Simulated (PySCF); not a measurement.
# C₄H₁₀GeS: a tour of settings

Aim: see how C₄H₁₀GeS (`C[S][GeH2][CH]1CC1`) answers to the choice of functional, basis, grid and SCF options.

Programs: PySCF 2.14.0, with density-fitted response routines of our own. Each step states its level of theory. These are calculated values for one molecule in the gas phase, unless marked as measured. Atoms count from 0, in the outputs and in this text.

## 1. The starting structure

16 atoms, charge 0, multiplicity 1; geometry from: GFN2-xTB.

Bonds of the start (Å): C0–S1 1.83, S1–Ge2 2.21, Ge2–C3 1.97, C3–C4 1.50, C4–C5 1.49, C5–C3 1.50, C0–H6 1.08, C0–H7 1.09, C0–H8 1.09, Ge2–H9 1.51, Ge2–H10 1.52, C3–H11 1.08, C4–H12 1.08, C4–H13 1.08, C5–H14 1.08, C5–H15 1.08.

## 2. J couplings: PW91/3-21G

Job settings and geometry (Å):

```
{"job": {"kind": "j", "xc": "PW91", "basis": "3-21G"}, "charge": 0, "multiplicity": 1}
C      1.684905    -1.734857    -0.809275
S      1.668622    -0.250252    -1.874933
Ge     0.723038     1.170056    -0.466707
C     -1.051125     0.564515     0.127388
C     -1.159813    -0.322670     1.334538
C     -1.623504     1.091140     1.410766
H      2.157090    -2.520394    -1.388851
H      0.669173    -2.022013    -0.554133
H      2.265748    -1.537861     0.087322
H      0.684697     2.502134    -1.169917
H      1.598871     1.315040     0.765560
H     -1.761900     0.373662    -0.668511
H     -1.897003    -1.112362     1.329897
H     -0.251006    -0.580241     1.862852
H     -2.684853     1.286036     1.451564
H     -1.030539     1.787011     1.987219
```

Method: PW91/3-21G indirect spin-spin coupling, non-relativistic, gas phase.

Run with:

```
$ OMP_NUM_THREADS=1 python probes_run.py task.json out
```

This one command runs all jobs of the session in turn.

Standard output:

```text
coarse grid: 59176 points
cycle   1  E = -2620.7144169412  dE = -1.651e+00  |g| = 4.420e-01  |ddm| = 3.738e+00
cycle   2  E = -2620.6599689673  dE =  5.445e-02  |g| = 6.308e-01  |ddm| = 1.426e+00
cycle   3  E = -2620.7720935090  dE = -1.121e-01  |g| = 5.486e-02  |ddm| = 8.828e-01
cycle   4  E = -2620.7728582599  dE = -7.648e-04  |g| = 3.195e-02  |ddm| = 1.427e-01
cycle   5  E = -2620.7731385837  dE = -2.803e-04  |g| = 6.662e-03  |ddm| = 4.959e-02
cycle   6  E = -2620.7731553112  dE = -1.673e-05  |g| = 1.093e-03  |ddm| = 1.399e-02
cycle   7  E = -2620.7731557317  dE = -4.205e-07  |g| = 3.858e-04  |ddm| = 2.266e-03
final grid: 123336 points
cycle   8  E = -2620.7731239865  dE = -7.885e-08  |g| = 6.028e-04  |ddm| = 3.067e-03
cycle   9  E = -2620.7731238409  dE =  1.456e-07  |g| = 9.715e-04  |ddm| = 1.758e-03
cycle  10  E = -2620.7731240835  dE = -2.425e-07  |g| = 5.454e-05  |ddm| = 1.091e-03
cycle  11  E = -2620.7731240846  dE = -1.141e-09  |g| = 1.719e-05  |ddm| = 1.214e-04
cycle  12  E = -2620.7731240847  dE = -6.366e-11  |g| = 2.050e-06  |ddm| = 2.648e-05
converged SCF energy = -2620.7731240847

Indirect spin-spin couplings (Hz)
  i      j    bonds     total        FC       PSO       DSO        SD
  0 C    1 S    1     -8.102    -9.972     1.821     0.049         -
  0 C    3 C    3      0.455     0.448    -0.018     0.025         -
  0 C    6 H    1    103.745   102.121     0.788     0.837         -
  0 C    7 H    1    104.851   103.133     0.788     0.930         -
  0 C    8 H    1    103.120   101.376     0.827     0.918         -
  0 C    9 H    3      4.253     4.930     0.073    -0.750         -
  0 C   10 H    3      1.601     1.572    -0.006     0.035         -
  0 C   13 H    5      0.237     0.051    -0.083     0.269         -
  1 S    3 C    2     -0.149    -0.159     0.025    -0.015         -
  1 S    4 C    3     -0.002     0.006     0.003    -0.011         -
  1 S    5 C    3     -0.207    -0.121    -0.058    -0.028         -
  1 S    6 H    2      4.060     3.492     0.568    -0.000         -
  1 S    7 H    2      0.464     0.179     0.279     0.006         -
  1 S    8 H    2      0.464     0.151     0.310     0.003         -
  1 S    9 H    2      5.325     5.482    -0.040    -0.118         -
  1 S   10 H    2      0.222     0.346     0.013    -0.137         -
  1 S   11 H    3      0.008     0.015     0.008    -0.016         -
  1 S   15 H    4     -0.196    -0.064    -0.016    -0.116         -
  3 C    4 C    1      9.131     9.199    -0.364     0.297         -
  3 C    5 C    1      9.088     9.179    -0.385     0.293         -
  3 C    6 H    4     -0.307    -0.170     0.056    -0.193         -
  3 C    7 H    4      0.772     0.441    -0.093     0.424         -
  3 C    8 H    4      0.234     0.252     0.001    -0.019         -
  3 C    9 H    2      4.756     5.325    -0.004    -0.565         -
  3 C   10 H    2      5.955     6.406    -0.036    -0.416         -
  3 C   11 H    1    117.808   115.493     0.840     1.475         -
  3 C   12 H    2     -2.138    -2.224     0.168    -0.081         -
  3 C   13 H    2     -1.681    -1.870     0.189    -0.000         -
  3 C   14 H    2     -2.276    -2.365     0.176    -0.088         -
  3 C   15 H    2     -1.788    -1.969     0.205    -0.023         -
  4 C    5 C    1     12.681    12.895    -0.444     0.230         -
  4 C    7 H    5      0.457     0.151    -0.124     0.431         -
  4 C    9 H    3      3.393     3.994     0.080    -0.681         -
  4 C   10 H    3      1.088     0.987    -0.002     0.103         -
  4 C   11 H    2     -2.247    -2.343     0.197    -0.101         -
  4 C   12 H    1    117.406   115.533     0.889     0.983         -
  4 C   13 H    1    116.430   114.448     0.910     1.073         -
  4 C   14 H    2     -2.197    -2.116     0.185    -0.266         -
  4 C   15 H    2     -2.325    -2.304     0.182    -0.203         -
  5 C    9 H    3     -0.187     0.053     0.014    -0.254         -
  5 C   10 H    3      0.329     0.244     0.018     0.067         -
  5 C   11 H    2     -2.203    -2.288     0.200    -0.115         -
  5 C   12 H    2     -2.264    -2.182     0.185    -0.267         -
  5 C   13 H    2     -2.362    -2.359     0.186    -0.189         -
  5 C   14 H    1    118.262   116.423     0.880     0.959         -
  5 C   15 H    1    116.544   114.594     0.914     1.036         -
  6 H    7 H    2    -11.895   -10.869     1.058    -2.083         -
  6 H    8 H    2    -11.998   -10.964     1.085    -2.119         -
  6 H    9 H    4      0.601     2.504     0.354    -2.257         -
  6 H   10 H    4     -1.105    -0.296     0.301    -1.109         -
  6 H   11 H    5     -0.466     0.027     0.214    -0.707         -
  6 H   12 H    6     -0.289    -0.014     0.183    -0.458         -
  6 H   14 H    6     -0.622    -0.019     0.345    -0.947         -
  6 H   15 H    6     -0.686    -0.001     0.311    -0.996         -
  7 H    8 H    2     -9.421    -8.576     1.025    -1.870         -
  7 H    9 H    4     -2.818    -0.251     0.259    -2.826         -
  7 H   10 H    4     -0.379     0.096     0.022    -0.496         -
  7 H   11 H    5      0.708    -0.014    -0.282     1.004         -
  7 H   12 H    6      0.880     0.020    -0.369     1.230         -
  7 H   13 H    6      1.360     0.135    -0.573     1.798         -
  7 H   14 H    6     -0.242    -0.008     0.288    -0.521         -
  7 H   15 H    6     -0.305     0.012     0.233    -0.550         -
  8 H    9 H    4     -2.688    -0.176     0.232    -2.744         -
  8 H   10 H    4      1.720     0.261    -0.426     1.885         -
  8 H   11 H    5     -0.623    -0.005     0.246    -0.864         -
  8 H   13 H    6      1.146     0.025    -0.533     1.655         -
  8 H   14 H    6     -0.524     0.003     0.339    -0.867         -
  8 H   15 H    6     -0.214     0.002     0.072    -0.289         -
  9 H   10 H    2      2.165     5.879     0.189    -3.902         -
  9 H   11 H    3     -1.225    -0.322     0.120    -1.022         -
  9 H   12 H    4     -0.345     1.373     0.489    -2.207         -
  9 H   13 H    4     -2.234     0.284     0.312    -2.831         -
  9 H   14 H    4     -0.793    -0.120     0.254    -0.927         -
  9 H   15 H    4     -0.153     0.286    -0.052    -0.387         -
 10 H   11 H    3      1.916     4.911     0.577    -3.572         -
 10 H   12 H    4     -0.909    -0.179     0.460    -1.189         -
 10 H   13 H    4      1.627     0.021    -0.512     2.118         -
 10 H   14 H    4     -0.800    -0.014     0.478    -1.264         -
 10 H   15 H    4      1.389    -0.011    -0.438     1.839         -
 11 H   12 H    3      7.010     6.744     0.026     0.240         -
 11 H   13 H    3      3.368     4.599     1.029    -2.260         -
 11 H   14 H    3      7.179     6.929     0.031     0.218         -
 11 H   15 H    3      3.322     4.590     1.046    -2.314         -
 12 H   13 H    2     -7.638    -6.530     1.244    -2.352         -
 12 H   14 H    3      6.157     6.294     0.119    -0.256         -
 12 H   15 H    3      2.166     3.622     1.038    -2.493         -
 13 H   14 H    3      2.332     3.774     1.033    -2.475         -
 13 H   15 H    3      6.533     6.311     0.030     0.192         -
 14 H   15 H    2     -8.006    -6.803     1.285    -2.487         -
```

It took 13 s on 1 thread of Arm Neoverse V1, shared host; peak memory 0.45 GiB.

The basis is not made for couplings: without tight functions at the nuclei these values are rough.

Beyond four bonds or across contacts, the largest of 1 Hz or more: H7–H13 1.4 Hz, H8–H13 1.1 Hz.

A choice of the couplings up to four bonds, sorted by the number of bonds, with means over like pairs; isotopes 13C, 1H, 33S:

| pair | bonds | J (Hz) | Fermi contact (Hz) | dihedral (°) |
| --- | --- | --- | --- | --- |
| C4–H12 | 1 | 117.8 | 116.0 | – |
| C3–H11 | 1 | 117.8 | 115.5 | – |
| C4–H13 | 1 | 116.5 | 114.5 | – |
| C0–H6 | 1 | 103.9 | 102.2 | – |
| C4–C5 | 1 | 12.7 | 12.9 | – |
| C3–C4 | 1 | 9.1 | 9.2 | – |
| C0–S1 | 1 | -8.1 | -10.0 | – |
| H6–H7 | 2 | -11.1 | -10.1 | – |
| H12–H13 | 2 | -7.8 | -6.7 | – |
| C3–H9 | 2 | 5.4 | 5.9 | – |
| S1–H9 | 2 | 2.8 | 2.9 | – |
| C4–H15 | 2 | -2.3 | -2.3 | – |
| C4–H14 | 2 | -2.2 | -2.1 | – |
| C4–H11 | 2 | -2.2 | -2.3 | – |
| C3–H12 | 2 | -2.2 | -2.3 | – |
| H9–H10 | 2 | 2.2 | 5.9 | – |
| H11–H12 | 3 | 7.1 | 6.8 | 2 |
| H13–H15 | 3 | 6.5 | 6.3 | 0 |
| H12–H14 | 3 | 6.2 | 6.3 | 0 |
| H11–H13 | 3 | 3.3 | 4.6 | 146 |
| C0–H9 | 3 | 2.9 | 3.3 | – |
| H12–H15 | 3 | 2.2 | 3.7 | 143 |
| C4–H9 | 3 | 1.9 | 2.1 | – |

Means hide unlike values in this fixed geometry: S1–H9 from 0.2 to 5.3 Hz. They hold only if the pairs exchange fast.

The spin-dipole term was not solved, so all couplings lack that part.

The response was solved for the nuclei of C, H alone, so couplings that need other nuclei can be missing.

Quadrupole couplings from the field gradients of the same density:

| atom | isotope | eQq/h (MHz) | η |
| --- | --- | --- | --- |
| S1 | 33S | 35.0 | 0.66 |
| Ge2 | 73Ge | -34.1 | 0.66 |

## 3. Shielding tensors: OPBE/pcseg-1

The job, as its differences from that of step 2:

```diff
@@ -1,2 +1,2 @@
-{"job": {"kind": "j", "xc": "PW91", "basis": "3-21G"}, "charge": 0, "multiplicity": 1}
+{"job": {"kind": "nmr", "xc": "OPBE", "basis": "pcseg-1", "pop": false, "scf": {"aux": "def2-qzvpp-jkfit"}}, "charge": 0, "multiplicity": 1}
 C      1.684905    -1.734857    -0.809275
```

Method: GIAO OPBE/pcseg-1 NMR shielding, non-relativistic, gas phase.

Standard output:

```text
final grid: 123336 points
cycle   1  E = -2633.7773335107  dE = -2.250e-01  |g| = 4.678e-01  |ddm| = 4.055e+00
cycle   2  E = -2633.6973132740  dE =  8.002e-02  |g| = 7.130e-01  |ddm| = 1.513e+00
cycle   3  E = -2633.8415252988  dE = -1.442e-01  |g| = 6.825e-02  |ddm| = 9.153e-01
cycle   4  E = -2633.8428462592  dE = -1.321e-03  |g| = 2.587e-02  |ddm| = 1.392e-01
cycle   5  E = -2633.8430357415  dE = -1.895e-04  |g| = 9.815e-03  |ddm| = 4.780e-02
cycle   6  E = -2633.8430637639  dE = -2.802e-05  |g| = 2.148e-03  |ddm| = 1.492e-02
cycle   7  E = -2633.8430650728  dE = -1.309e-06  |g| = 6.046e-04  |ddm| = 3.940e-03
cycle   8  E = -2633.8430651766  dE = -1.038e-07  |g| = 2.009e-04  |ddm| = 1.080e-03
cycle   9  E = -2633.8430651859  dE = -9.300e-09  |g| = 7.227e-05  |ddm| = 2.700e-04
cycle  10  E = -2633.8430651875  dE = -1.576e-09  |g| = 9.430e-06  |ddm| = 1.017e-04
cycle  11  E = -2633.8430651875  dE = -1.364e-11  |g| = 4.303e-06  |ddm| = 2.067e-05
converged SCF energy = -2633.8430651875

GIAO shielding tensors (ppm)
atom      isotropic    diamagn.    paramagn.     s11        s22        s33       span
  0 C      177.628     252.888     -75.259    166.381    169.621    196.883     30.502
  1 S      663.793    1057.746    -393.952    560.048    635.854    795.479    235.432
  2 Ge    1402.814    2757.171   -1354.357   1242.585   1422.835   1543.023    300.438
  3 C      190.630     247.630     -56.999    159.629    182.773    229.489     69.860
  4 C      187.538     248.929     -61.392    157.094    185.582    219.936     62.842
  5 C      191.205     255.463     -64.257    162.032    186.997    224.587     62.556
  6 H       29.713      28.939       0.775     23.943     26.616     38.582     14.639
  7 H       29.321      33.028      -3.707     22.811     29.457     35.694     12.883
  8 H       29.766      31.351      -1.586     25.164     27.282     36.851     11.687
  9 H       26.879      29.152      -2.273     19.472     22.011     39.153     19.680
 10 H       27.639      30.139      -2.500     20.514     23.919     38.483     17.970
 11 H       31.548      31.880      -0.332     24.395     28.368     41.882     17.487
 12 H       31.023      30.582       0.442     25.613     26.361     41.097     15.483
 13 H       31.460      31.667      -0.207     25.660     29.779     38.943     13.284
 14 H       31.195      30.800       0.395     25.024     26.736     41.825     16.802
 15 H       31.636      31.850      -0.214     24.818     29.938     40.151     15.333
```

It took 33 s on 1 thread of Arm Neoverse V1, shared host; peak memory 0.62 GiB.

Shifts follow as δ = σ(reference) − σ, with reference shieldings (ppm) from runs at the same level and on the same kind of geometry: ¹H TMS 31.85, ¹³C TMS 196.0. The references are single molecules in the gas phase. Atoms listed in one row are averaged.

| atoms | environment | σ (ppm) | δ (ppm) |
| --- | --- | --- | --- |
| C0 | methyl carbon bonded to S | 177.6 | 18.4 |
| C4, C5 | three-membered-ring carbon | 189.4 | 6.6 |
| C3 | three-membered-ring carbon | 190.6 | 5.4 |
| H9, H10 | hydrogen on a germanium bonded to C, S | 27.26 | 4.59 |
| H6, H7, H8 | hydrogen on a methyl carbon bonded to S | 29.60 | 2.25 |
| H12, H14 | hydrogen on a three-membered-ring carbon | 31.11 | 0.74 |
| H13, H15 | hydrogen on a three-membered-ring carbon | 31.55 | 0.30 |
| H11 | hydrogen on a three-membered-ring carbon | 31.55 | 0.30 |
| S1 | sulfur bonded to C, Ge | 664 | – |
| Ge2 | germanium bonded to C, S, 2 H | 1403 | – |

Ring of atoms C3, C4, C5: NICS(0) -44.5, NICS(1) -8.7, NICS(1)zz -23.0 ppm (means of both faces). The ring holds saturated atoms, so no π current runs round it: these values come from its σ bonds, any local π bonds and neighbouring rings, and say nothing of aromaticity.

In rings of three or four atoms NICS is ruled by the nearby σ bonds, so it says little on aromaticity.

Orbitals, density, ELF and potential are computed afterwards from the orbital file.

Frontier orbitals at OPBE/pcseg-1, with the share of their density that lies nearest to each atom:

| orbital | energy (eV) | lies on |
| --- | --- | --- |
| HOMO | -5.46 | S1 78 % |
| LUMO | -0.27 | S1 35 %; Ge2 19 %; H10 10 % |

ELF in a plane through or near 7 of the atoms.

Ten even steps from '0' (0.00) to '9' (1.00):
```
0000000000000000000000000000
0000000000000000000000000000
0000000000000000000000000000
0000000000000000000000000000
0000000000000002662000000000
0000000000100028998100000000
0000132039930028998100000000
0001999579970036884112100000
0004999849950168655599940000
0001899615400268663799970000
0000002688412585297689830000
0000025722651138765421100000
0000168943724732421100000000
0000268998631214200000000000
0000036764127999700000000000
0000000110039999910000000000
0000000000028999700000000000
0000000000001442000000000000
0000000000000000000000000000
0000000000000000000000000000
```
The map spans 12.4 Å across and 11.0 Å up, centred on the molecule. Atoms in the plane (x, y in Å): C0 (-2.6, 0.5), Ge2 (-0.3, -1.5), H6 (-3.6, 0.8), H7 (-1.9, 1.2), H9 (0.1, -2.9), H12 (1.3, 2.0), H14 (3.2, 0.3).

On the surface of density 0.002 e/bohr³ the electrostatic potential runs from -1.08 V near S1 to 0.83 V near H13.

## 4. Nuclear shieldings: B3LYP/6-311G**

The job, as its differences from that of step 3:

```diff
@@ -1,2 +1,2 @@
-{"job": {"kind": "nmr", "xc": "OPBE", "basis": "pcseg-1", "pop": false, "scf": {"aux": "def2-qzvpp-jkfit"}}, "charge": 0, "multiplicity": 1}
+{"job": {"kind": "nmr", "xc": "B3LYP", "basis": "6-311G**", "pop": false, "grid": 1}, "charge": 0, "multiplicity": 1}
 C      1.684905    -1.734857    -0.809275
```

Method: GIAO B3LYP/6-311G** NMR shielding, non-relativistic, gas phase.

Standard output:

```text
final grid: 59176 points
cycle   1  E = -2633.5914161577  dE = -1.362e+00  |g| = 1.696e+00  |ddm| = 3.079e+00
cycle   2  E = -2633.5050960342  dE =  8.632e-02  |g| = 1.412e+00  |ddm| = 1.174e+00
cycle   3  E = -2633.6794543490  dE = -1.744e-01  |g| = 4.473e-01  |ddm| = 9.289e-01
cycle   4  E = -2633.7025944061  dE = -2.314e-02  |g| = 3.876e-02  |ddm| = 2.801e-01
cycle   5  E = -2633.7029903582  dE = -3.960e-04  |g| = 1.415e-02  |ddm| = 5.675e-02
cycle   6  E = -2633.7030343714  dE = -4.401e-05  |g| = 4.192e-03  |ddm| = 1.328e-02
cycle   7  E = -2633.7030388927  dE = -4.521e-06  |g| = 7.159e-04  |ddm| = 4.878e-03
cycle   8  E = -2633.7030390275  dE = -1.348e-07  |g| = 2.053e-04  |ddm| = 9.548e-04
cycle   9  E = -2633.7030390372  dE = -9.645e-09  |g| = 6.305e-05  |ddm| = 1.870e-04
cycle  10  E = -2633.7030390382  dE = -9.695e-10  |g| = 1.501e-05  |ddm| = 6.817e-05
converged SCF energy = -2633.7030390382

GIAO shielding tensors (ppm)
atom      isotropic    diamagn.    paramagn.     s11        s22        s33       span
  0 C      168.702     250.230     -81.527    157.784    161.412    186.912     29.129
  1 S      634.459    1055.421    -420.963    539.488    599.042    764.847    225.359
  2 Ge    1338.326    2755.318   -1416.992   1186.541   1348.134   1480.304    293.763
  3 C      181.971     248.295     -66.324    148.874    170.857    226.182     77.307
  4 C      180.297     248.925     -68.628    150.214    175.550    215.126     64.912
  5 C      184.792     251.726     -66.934    156.238    177.075    221.064     64.826
  6 H       30.124      29.841       0.283     24.408     27.315     38.649     14.241
  7 H       29.729      32.762      -3.033     23.491     29.887     35.809     12.318
  8 H       30.199      31.423      -1.224     25.932     27.731     36.934     11.002
  9 H       27.032      28.909      -1.877     19.753     22.223     39.119     19.367
 10 H       27.855      30.427      -2.572     20.881     24.161     38.522     17.641
 11 H       32.046      31.401       0.646     25.174     28.840     42.125     16.951
 12 H       31.409      31.095       0.314     26.147     26.812     41.268     15.121
 13 H       31.898      32.497      -0.599     26.284     30.139     39.270     12.986
 14 H       31.583      30.548       1.035     25.530     27.176     42.042     16.512
 15 H       32.031      31.603       0.428     25.398     30.248     40.447     15.049
```

It took 20 s on 1 thread of Arm Neoverse V1, shared host; peak memory 0.95 GiB.

This run: σ C0 168.7, C3 182.0, C4 182.5, S1 634, H9 27.44, H6 30.02 ppm (means over like atoms).

## 5. Shielding tensors: B3LYP/def2-SVPD

The job, as its differences from that of step 4:

```diff
@@ -1,2 +1,2 @@
-{"job": {"kind": "nmr", "xc": "B3LYP", "basis": "6-311G**", "pop": false, "grid": 1}, "charge": 0, "multiplicity": 1}
+{"job": {"kind": "nmr", "xc": "B3LYP", "basis": "def2-SVPD", "pop": false, "scf": {"guess": "huckel"}}, "charge": 0, "multiplicity": 1}
 C      1.684905    -1.734857    -0.809275
```

Level: GIAO B3LYP/def2-SVPD NMR shielding, non-relativistic, gas phase.

Standard output:

```text
final grid: 123336 points
cycle   1  E = -2627.2301659840  dE =  3.206e+00  |g| = 4.205e+00  |ddm| = 9.162e+00
cycle   2  E = -2558.0526498799  dE =  6.918e+01  |g| = 9.196e+00  |ddm| = 8.378e+01
cycle   3  E = -2623.0212473318  dE = -6.497e+01  |g| = 3.507e+00  |ddm| = 1.472e+02
cycle   4  E = -2601.5056869730  dE =  2.152e+01  |g| = 7.235e+00  |ddm| = 1.242e+02
cycle   5  E = -2628.3581297223  dE = -2.685e+01  |g| = 3.249e+00  |ddm| = 1.450e+01
cycle   6  E = -2632.9538279144  dE = -4.596e+00  |g| = 7.459e-01  |ddm| = 5.995e+00
cycle   7  E = -2633.0612607095  dE = -1.074e-01  |g| = 6.535e-01  |ddm| = 1.780e+00
cycle   8  E = -2633.1773263802  dE = -1.161e-01  |g| = 2.335e-01  |ddm| = 9.582e-01
cycle   9  E = -2633.1995878071  dE = -2.226e-02  |g| = 8.805e-02  |ddm| = 5.551e-01
cycle  10  E = -2633.2015081089  dE = -1.920e-03  |g| = 4.146e-02  |ddm| = 2.158e-01
cycle  11  E = -2633.2017757794  dE = -2.677e-04  |g| = 1.399e-02  |ddm| = 7.110e-02
cycle  12  E = -2633.2018434134  dE = -6.763e-05  |g| = 3.187e-03  |ddm| = 3.407e-02
cycle  13  E = -2633.2018460091  dE = -2.596e-06  |g| = 5.869e-04  |ddm| = 5.704e-03
cycle  14  E = -2633.2018460920  dE = -8.283e-08  |g| = 2.582e-04  |ddm| = 1.276e-03
cycle  15  E = -2633.2018461088  dE = -1.685e-08  |g| = 4.261e-05  |ddm| = 4.349e-04
cycle  16  E = -2633.2018461093  dE = -4.902e-10  |g| = 1.025e-05  |ddm| = 9.554e-05
converged SCF energy = -2633.2018461093

GIAO shielding tensors (ppm)
atom      isotropic    diamagn.    paramagn.     s11        s22        s33       span
  0 C      174.308     236.919     -62.611    164.397    167.877    190.650     26.253
  1 S      689.509    1054.849    -365.339    602.958    657.494    808.075    205.117
  2 Ge    1493.019    2756.178   -1263.159   1365.255   1502.746   1611.056    245.801
  3 C      189.320     222.342     -33.022    156.909    180.746    230.305     73.396
  4 C      187.094     215.318     -28.225    157.611    184.413    219.257     61.646
  5 C      191.816     230.518     -38.702    164.612    185.972    224.863     60.251
  6 H       29.803      26.616       3.187     23.993     27.174     38.243     14.250
  7 H       29.341      33.338      -3.997     23.060     29.352     35.611     12.551
  8 H       29.801      30.633      -0.831     25.458     27.171     36.775     11.317
  9 H       26.815      27.285      -0.470     19.559     22.090     38.796     19.238
 10 H       27.587      30.492      -2.904     20.516     23.947     38.299     17.782
 11 H       31.788      34.211      -2.422     24.805     28.555     42.004     17.199
 12 H       31.143      32.039      -0.896     25.924     26.414     41.091     15.167
 13 H       31.592      30.020       1.573     25.896     29.756     39.125     13.229
 14 H       31.349      29.742       1.607     25.340     26.835     41.870     16.530
 15 H       31.771      29.310       2.461     25.135     29.850     40.329     15.194
```

Run time: 43 s. Hardware: 1 thread of Arm Neoverse V1, shared host; peak memory 0.93 GiB.

Key values: σ C0 174.3, C3 189.3, C4 189.5, S1 690, H9 27.20, H6 29.65 ppm (means over like atoms).

(Continued in part 2 of 2.)
